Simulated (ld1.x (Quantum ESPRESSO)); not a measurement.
**Pseudopotential generation for I: RRKJ, PBE**

Task: generate the file, and judge it by its errors in other configurations, its logarithmic derivatives, its ghosts and its cutoff.

Method: ld1.x (Quantum ESPRESSO) 7.5, PBE, scalar-relativistic.

**1. Settings**

Typed settings, in words:

```json
{
 "element": "iodine (I, Z = 53)",
 "type": "norm-conserving RRKJ (Kleinman–Bylander form)",
 "frozen core": "[Kr] 4d10",
 "valence charge": "7",
 "reference configuration": "5s2 5p5",
 "partial waves": "5p (bound): rc 1.70 bohr; 5d channel at 0.35 Ry: rc 1.70 bohr; 5s (bound): rc 1.30 bohr",
 "local potential": "the s channel",
 "core correction": "Bessel-smoothed model core inside 0.65 bohr"
}
```

The outer shells as boxes (Hund's rule for the drawing; the calculation is spin-unpolarised):

```
[Kr] core
4d [↑↓][↑↓][↑↓][↑↓][↑↓]
5s [↑↓]
5p [↑↓][↑↓][↑ ]
```

An earlier all-electron run gives the scale for the radii.

All-electron outer shells of the reference configuration (PBE, scalar-relativistic, ld1.x):

```
shell  level (eV)  outermost node (bohr)  outermost maximum (bohr)
   4p     -127.57                   0.37                      0.72
   4d      -50.28                   0.35                      0.78
   5s      -17.41                   0.88                      1.70
   5p       -7.09                   0.96                      2.02
```

**2. Generation**

Input file I.in:

```
 &input
   title='I', zed=53., rel=1, dft='PBE', iswitch=3,
   config='[Kr] 4d10 5s2 5p5 5d-2',
   nld=3, rlderiv=1.85, eminld=-3.0, emaxld=5.0, deld=0.02
 /
 &inputp
   pseudotype=2, tm=.false., lloc=0,
   nlcc=.true., new_core_ps=.true., rcore=0.65,
   file_pseudopw='I.UPF', file_wfcaegen='ae.wfc', file_wfcncgen='nc.wfc', file_beta='beta', file_chi='chi'
 /
3
5P  2  1   5.00   0.00  1.70  1.70  0.0
5D  3  2  -2.00   0.35  1.70  1.70  0.0
5S  1  0   2.00   0.00  1.30  1.30  0.0
 &test
   configts(1)='5s2 5p5'
 /
```

Run with:

```
$ ld1.x < I.in > I.out
```

Output in I.out (without the banner and most projector matrices):

```text
     Program LD1 v.7.5
     --------------------------- All-electron run ----------------------------

     I
     scalar relativistic calculation

     atomic number is 53.00
     dft =PBE   lsd =0 sic =0 latt =0  beta=0.20 tr2=1.0E-14
     Exchange-correlation= PBE
                           (   1   4   3   4   0   0   0)
     mesh =1247 r(mesh) =  99.95380 a.u. xmin = -7.00 dx = 0.01250
     1 Ry =  13.60569312 eV, c = 137.03599908

     n l     nl                  e(Ry)          e(Ha)          e(eV)
     1 0     1S 1( 2.00)     -2424.3583     -1212.1792    -32985.0753
     2 0     2S 1( 2.00)      -374.5694      -187.2847     -5096.2757
     2 1     2P 1( 6.00)      -336.1798      -168.0899     -4573.9590
     3 0     3S 1( 2.00)       -75.5998       -37.7999     -1028.5883
     3 1     3P 1( 6.00)       -63.1611       -31.5805      -859.3504
     4 0     4S 1( 2.00)       -13.2735        -6.6367      -180.5947
     4 1     4P 1( 6.00)        -9.3762        -4.6881      -127.5694
     3 2     3D 1(10.00)       -44.5378       -22.2689      -605.9680
     4 2     4D 1(10.00)        -3.6954        -1.8477       -50.2791
     5 0     5S 1( 2.00)        -1.2794        -0.6397       -17.4072
     5 1     5P 1( 5.00)        -0.5208        -0.2604        -7.0858

     final scf error:  6.9E-15 reached in  24 iterations

     Etot =  -14232.800439 Ry,   -7116.400219 Ha, -193647.115053 eV

     Ekin =   14939.887313 Ry,    7469.943657 Ha,  203267.522078 eV
     Encl =  -34438.631382 Ry,  -17219.315691 Ha, -468561.450163 eV
     Eh   =    5627.968328 Ry,    2813.984164 Ha,   76572.409982 eV
     Exc  =    -362.024698 Ry,    -181.012349 Ha,   -4925.596949 eV

     normalization and overlap integrals

     s(1S/1S) =  1.000000  <r> =   0.0272  <r2> =    0.0010  r(max) =   0.0175
     s(2S/2S) =  1.000000  <r> =   0.1172  <r2> =    0.0162  r(max) =   0.0995
     s(2P/2P) =  1.000000  <r> =   0.1025  <r2> =    0.0128  r(max) =   0.0794
     s(3S/3S) =  1.000000  <r> =   0.3141  <r2> =    0.1127  r(max) =   0.2843
     s(3P/3P) =  1.000000  <r> =   0.3121  <r2> =    0.1130  r(max) =   0.2807
     s(4S/4S) =  1.000000  <r> =   0.7400  <r2> =    0.6185  r(max) =   0.6820
     s(4P/4P) =  1.000000  <r> =   0.7920  <r2> =    0.7147  r(max) =   0.7169
     s(3D/3D) =  1.000000  <r> =   0.2886  <r2> =    0.0986  r(max) =   0.2327
     s(4D/4D) =  1.000000  <r> =   0.9213  <r2> =    0.9944  r(max) =   0.7825
     s(5S/5S) =  1.000000  <r> =   1.9657  <r2> =    4.3827  r(max) =   1.6984
     s(5P/5P) =  1.000000  <r> =   2.4752  <r2> =    7.0926  r(max) =   2.0233

     ------------------------ End of All-electron run ------------------------

     --------------------- Generating NC pseudopotential ---------------------

      Generating local pot.: lloc=0, matching radius rcloc =   1.3000

      Computing core charge for nlcc:

       r > 0.66 : true rho core
      Core charge pseudized with two Bessel functions
      Integrated core pseudo-charge :  20.84

      Wfc   5P  rcut= 1.698  Estimated cut-off energy=       58.99 Ry
      This function has    0 nodes for 0 < r <    1.698

      Wfc   5D  rcut= 1.698  Estimated cut-off energy=       75.63 Ry
      This function has    0 nodes for 0 < r <    1.698

     ------------------- End of pseudopotential generation -------------------

     [... the all-electron block is printed once more ...]


     Computing logarithmic derivative in   1.84223
     Computing logarithmic derivative in   1.84223
     Computing the partial wave expansion
       no projector for channel:   0
     R is outside the sphere for l=    1 j= 0.00
     R is outside the sphere for l=    2 j= 0.00

     ---------------------- Testing the pseudopotential ----------------------

     I
     scalar relativistic calculation

     atomic number is 53.00   valence charge is  7.00
     dft =PBE   lsd =0 sic =0 latt =0  beta=0.20 tr2=1.0E-14
     mesh =1247 r(mesh) =  99.95380 xmin = -7.00 dx = 0.01250

     n l     nl             e AE (Ry)        e PS (Ry)    De AE-PS (Ry)
     1 0     5S   1( 2.00)       -1.27940       -1.27938       -0.00002
     2 1     5P   1( 5.00)       -0.52079       -0.52080        0.00000

     eps = 6.3E-15  iter = 15

     Etot =  -14232.800439 Ry,   -7116.400219 Ha, -193647.115053 eV
     Etotps =   -70.932714 Ry,     -35.466357 Ha,    -965.088743 eV

     Ekin =       7.001248 Ry,       3.500624 Ha,      95.256830 eV
     Encl =     -43.419982 Ry,     -21.709991 Ha,    -590.758947 eV
     Ehrt =      18.985727 Ry,       9.492863 Ha,     258.313975 eV
     Ecxc =     -53.447212 Ry,     -26.723606 Ha,    -727.186367 eV
     (Ecc =     -47.775882 Ry,     -23.887941 Ha,    -650.023987 eV)
     Epseu=      -0.052495 Ry,      -0.026248 Ha,      -0.714234 eV

     ---------------------- End of pseudopotential test ----------------------
```

It took 1.7 s on 1 thread of Neoverse-N1, shared host. This counts the later configuration tests of the new file too.

Partial waves on a coarse radial grid (AE all-electron, PS pseudo):

```tsv
r (bohr)	5p AE	5p PS
0.085	-0.1093	0.0026
0.170	0.1533	0.0104
0.255	0.2009	0.0228
0.340	0.0498	0.0395
0.425	-0.1400	0.0597
0.510	-0.2763	0.0830
0.595	-0.3329	0.1092
0.680	-0.3172	0.1383
0.765	-0.2492	0.1705
0.850	-0.1494	0.2064
0.935	-0.0346	0.2463
1.020	0.0833	0.2903
1.105	0.1962	0.3382
1.190	0.2997	0.3893
1.275	0.3912	0.4422
1.360	0.4699	0.4951
1.445	0.5358	0.5459
1.530	0.5896	0.5924
1.615	0.6322	0.6325
1.700	0.6645	0.6645
1.785	0.6878	0.6878
1.870	0.7029	0.7029
1.955	0.7110	0.7110
2.040	0.7132	0.7132
2.125	0.7102	0.7102
2.210	0.7029	0.7029
```

**3. Testing the new file in other configurations**

Input file I.test.in:

```
 &input
   title='I', zed=53., rel=1, dft='PBE', iswitch=2,
   config='[Kr] 4d10 5s2 5p5 5d-2'
 /
 &test
   file_pseudo='I.UPF', nconf=8,
   configts(1)='5s2 5p5',
   configts(2)='5s2 5p4',
   configts(3)='5s2 5p3',
   configts(4)='5s2 5p2',
   configts(5)='5s2 5p5.3',
   configts(6)='5s1 5p5',
   configts(7)='5s2 5p4.5',
   configts(8)='5s1 5p6'
 /
```

Run with:

```
$ ld1.x < I.test.in > I.test.out
```

I.test.out, the pseudopotential blocks:

```text
     ---------------------- Testing the pseudopotential ----------------------

     I
     scalar relativistic calculation

     atomic number is 53.00   valence charge is  7.00
     dft =PBE   lsd =0 sic =0 latt =0  beta=0.20 tr2=1.0E-14
     mesh =1247 r(mesh) =  99.95380 xmin = -7.00 dx = 0.01250

     n l     nl             e AE (Ry)        e PS (Ry)    De AE-PS (Ry)
     1 0     5S   1( 2.00)       -1.27940       -1.27938       -0.00002
     2 1     5P   1( 5.00)       -0.52079       -0.52080        0.00000

     eps = 3.1E-15  iter = 17

     Etot =  -14232.800439 Ry,   -7116.400219 Ha, -193647.115053 eV
     Etotps =   -70.932714 Ry,     -35.466357 Ha,    -965.088733 eV

     Ekin =       7.001249 Ry,       3.500624 Ha,      95.256843 eV
     Encl =     -43.419982 Ry,     -21.709991 Ha,    -590.758951 eV
     Ehrt =      18.985727 Ry,       9.492864 Ha,     258.313977 eV
     Ecxc =     -53.447212 Ry,     -26.723606 Ha,    -727.186368 eV
     (Ecc =     -47.775882 Ry,     -23.887941 Ha,    -650.023987 eV)
     Epseu=      -0.052495 Ry,      -0.026248 Ha,      -0.714234 eV

     ---------------------- End of pseudopotential test ----------------------

     ---------------------- Testing the pseudopotential ----------------------

     I
     [...]
     n l     nl             e AE (Ry)        e PS (Ry)    De AE-PS (Ry)
     1 0     5S   1( 2.00)       -1.92933       -1.92922       -0.00011
     2 1     5P   1( 4.00)       -1.12812       -1.12833        0.00022

     eps = 9.9E-15  iter = 12

     Etot =  -14231.982320 Ry,   -7115.991160 Ha, -193635.983973 eV
     Etotps =   -70.114282 Ry,     -35.057141 Ha,    -953.953411 eV
     dEtot_ae =       0.818119 Ry
     dEtot_ps =       0.818431 Ry,   Delta E=      -0.000312 Ry

     [...]
     ---------------------- End of pseudopotential test ----------------------

     ---------------------- Testing the pseudopotential ----------------------

     I
     [...]
     n l     nl             e AE (Ry)        e PS (Ry)    De AE-PS (Ry)
     1 0     5S   1( 2.00)       -2.64620       -2.64651        0.00031
     2 1     5P   1( 3.00)       -1.79929       -1.80011        0.00081

     eps = 9.6E-15  iter = 12

     Etot =  -14230.523651 Ry,   -7115.261826 Ha, -193616.137782 eV
     Etotps =   -68.654741 Ry,     -34.327371 Ha,    -934.095339 eV
     dEtot_ae =       2.276787 Ry
     dEtot_ps =       2.277972 Ry,   Delta E=      -0.001185 Ry

     [...]
     ---------------------- End of pseudopotential test ----------------------

     ---------------------- Testing the pseudopotential ----------------------

     I
     [...]
     n l     nl             e AE (Ry)        e PS (Ry)    De AE-PS (Ry)
     1 0     5S   1( 2.00)       -3.41498       -3.41652        0.00154
     2 1     5P   1( 2.00)       -2.52054       -2.52247        0.00193

     eps = 1.9E-15  iter = 17

     Etot =  -14228.368071 Ry,   -7114.184035 Ha, -193586.809613 eV
     Etotps =   -66.497233 Ry,     -33.248617 Ha,    -904.740949 eV
     dEtot_ae =       4.432368 Ry
     dEtot_ps =       4.435480 Ry,   Delta E=      -0.003112 Ry

     [...]
     ---------------------- End of pseudopotential test ----------------------

     ---------------------- Testing the pseudopotential ----------------------

     I
     [...]
     n l     nl             e AE (Ry)        e PS (Ry)    De AE-PS (Ry)
     1 0     5S   1( 2.00)       -1.10122       -1.10127        0.00005
     2 1     5P   1( 5.30)       -0.35438       -0.35437       -0.00002

     eps = 5.0E-15  iter = 18

     Etot =  -14232.931472 Ry,   -7116.465736 Ha, -193648.897846 eV
     Etotps =   -71.063777 Ry,     -35.531889 Ha,    -966.871946 eV
     dEtot_ae =      -0.131033 Ry
     dEtot_ps =      -0.131064 Ry,   Delta E=       0.000031 Ry

     [...]
     ---------------------- End of pseudopotential test ----------------------

     ---------------------- Testing the pseudopotential ----------------------

     I
     [...]
     n l     nl             e AE (Ry)        e PS (Ry)    De AE-PS (Ry)
     1 0     5S   1( 1.00)       -1.98438       -1.98939        0.00501  !
     2 1     5P   1( 5.00)       -1.17158       -1.17202        0.00045

     eps = 1.0E-15  iter = 12

     Etot =  -14231.175313 Ry,   -7115.587657 Ha, -193625.004094 eV
     Etotps =   -69.305344 Ry,     -34.652672 Ha,    -942.947243 eV
     dEtot_ae =       1.625126 Ry
     dEtot_ps =       1.627369 Ry,   Delta E=      -0.002244 Ry

     [...]
     ---------------------- End of pseudopotential test ----------------------

     ---------------------- Testing the pseudopotential ----------------------

     I
     [...]
     n l     nl             e AE (Ry)        e PS (Ry)    De AE-PS (Ry)
     1 0     5S   1( 2.00)       -1.59469       -1.59458       -0.00011
     2 1     5P   1( 4.50)       -0.81530       -0.81537        0.00007

     eps = 7.8E-15  iter = 15

     Etot =  -14232.467336 Ry,   -7116.233668 Ha, -193642.582957 eV
     Etotps =   -70.599502 Ry,     -35.299751 Ha,    -960.555159 eV
     dEtot_ae =       0.333103 Ry
     dEtot_ps =       0.333212 Ry,   Delta E=      -0.000109 Ry

     [...]
     ---------------------- End of pseudopotential test ----------------------

     ---------------------- Testing the pseudopotential ----------------------

     I
     [...]
     n l     nl             e AE (Ry)        e PS (Ry)    De AE-PS (Ry)
     1 0     5S   1( 1.00)       -1.33222       -1.33620        0.00398
     2 1     5P   1( 6.00)       -0.55997       -0.55993       -0.00004

     eps = 2.9E-15  iter = 15

     Etot =  -14232.034993 Ry,   -7116.017496 Ha, -193636.700626 eV
     Etotps =   -70.165415 Ry,     -35.082707 Ha,    -954.649103 eV
     dEtot_ae =       0.765446 Ry
     dEtot_ps =       0.767299 Ry,   Delta E=      -0.001852 Ry

     [...]
     ---------------------- End of pseudopotential test ----------------------
```

Energies count from the reference configuration 5s2 5p5; the error is all-electron less pseudo.

```tsv
valence configuration	charge	ΔE all-electron (eV)	error AE − PS (meV)
5s2 5p4	+1	11.131	-4.2
5s2 5p3	+2	30.977	-16
5s2 5p2	+3	60.305	-42
5s2 5p5.3	-0.3	-1.783	+0.4
5s1 5p5	+1	22.111	-31
5s2 5p4.5	+0.5	4.532	-1.5
5s1 5p6	0	10.414	-25
```

**4. Does it scatter like the atom?**

Taken from the files of the generation run. The phase is arctan(r·u′/u) with u = r·R, unwrapped, with energies in Ry. A pole is an energy at which the radial function vanishes at the test radius. The pseudo phase is shifted by a multiple of π to meet the all-electron one at the reference energy. Levels narrower than the energy grid can be missing from the poles. The last column is the largest difference on the grid between −1 and +1 Ry.

| channel | radius (bohr) | reference (Ry) | poles AE | poles PS | window around the reference with phases within 0.05 rad (Ry) | largest difference near zero (rad) |
| --- | --- | --- | --- | --- | --- | --- |
| s | 1.84 | -1.28 | 3.45 | 0.68 | below -0.2 | 0.372 |
| p | 1.84 | -0.52 | none | none | the whole range | 0.001 |
| d | 1.84 | 0.35 | none | none | -2.4 to 1.9 | 0.008 |

Phases (rad) along the scan:

```tsv
E (Ry)	s AE	s PS	p AE	p PS
-3.00	0.939	0.918	1.167	1.165
-2.52	0.763	0.742	1.114	1.112
-2.04	0.462	0.445	1.040	1.039
-1.56	-0.024	-0.028	0.933	0.932
-1.08	-0.560	-0.563	0.766	0.766
-0.60	-0.930	-0.952	0.492	0.492
-0.12	-1.146	-1.201	0.062	0.062
0.36	-1.277	-1.396	-0.443	-0.442
0.84	-1.363	-1.735	-0.828	-0.826
1.32	-1.424	-3.974	-1.065	-1.063
1.80	-1.470	-4.395	-1.212	-1.208
2.28	-1.506	-4.503	-1.309	-1.304
2.76	-1.536	-4.562	-1.377	-1.371
3.24	-1.561	-4.603	-1.428	-1.420
3.72	-1.583	-4.633	-1.467	-1.458
4.20	-1.603	-4.658	-1.499	-1.488
4.68	-1.623	-4.678	-1.526	-1.513
```

**5. Plane-wave convergence, by spherical Bessel functions**

This step uses the generator's waves and projectors in a separate script. Basis: spherical Bessel functions vanishing at 20 bohr, q² up to the cutoff; potential fixed at the reference.

All-electron valence levels (Ry): 5p -0.5208, 5s -1.2794. The lowest levels of each channel (Ry) by cutoff; the last column sums, over occupied levels, occupation times the distance from the level at 400 Ry. A positive value at high cutoff is not a bound level.

```tsv
cutoff (Ry)	p #1	p #2	d #1	s #1	f #1	Σ f·Δε (mRy)
8	-15.9964	-0.4554	0.0543	-1.0388	0.1154	808.3
18	-135.4627	-0.5173	0.0489	-1.1077	0.1154	361.2
30	-169.9355	-0.5192	-0.5322	-1.1806	0.1154	205.6
50	-278.9620	-0.5208	-7.6626	-1.2714	0.1154	16.2
80	-339.0326	-0.5208	-7.9092	-1.2731	0.1154	12.6
110	-365.4370	-0.5208	-7.9714	-1.2746	0.1154	9.5
120	-367.0759	-0.5208	-7.9826	-1.2760	0.1154	6.7
180	-375.8072	-0.5208	-7.9995	-1.2782	0.1154	2.4
230	-377.7220	-0.5208	-8.0030	-1.2792	0.1154	0.4
300	-379.9364	-0.5208	-8.0043	-1.2793	0.1154	0.1
400	-380.9747	-0.5208	-8.0049	-1.2793	0.1154	0.0
```

The sum stays within 10 mRy from 110 Ry and within 1 mRy from 230 Ry. The sum leaves out empty levels, which can need more. Ghost test: ghost states, bound below the all-electron valence or empty levels of the same l: p at -5183.4 eV, d at -108.9 eV.

**6. Summary of results**

```
                                                quantity                              value
               cutoffs for 10 and 1 mRy, occupied levels                  110 Ry and 230 Ry
                                            bound ghosts  p at -5183.42 eV, d at -108.91 eV
                            largest test error (AE − PS)               -42 meV, for 5s2 5p2
largest phase difference near zero energy, channels read                          0.372 rad
```

**Reading.** A bound ghost (p, d) makes it unfit for use: electrons can fall into a state that the atom doesn't have. By total energies transferability is fair: the largest error is 42 meV on 60.3 eV, for 5s2 5p2. That test lies far up in energy; among those under 40 eV, nearer to bonding, the largest error is 31 meV. The potential is hard: the looser tolerance needs 110 Ry. The slowest occupied level is 5s: taken alone it needs 200 Ry to come within 1 mRy, against 35 Ry for 5p. In the s channel the atom's pole at 3.45 Ry sits lower, at 0.68 Ry, in the pseudo curve. These are tests on the free atom; a crystal test is still owed.
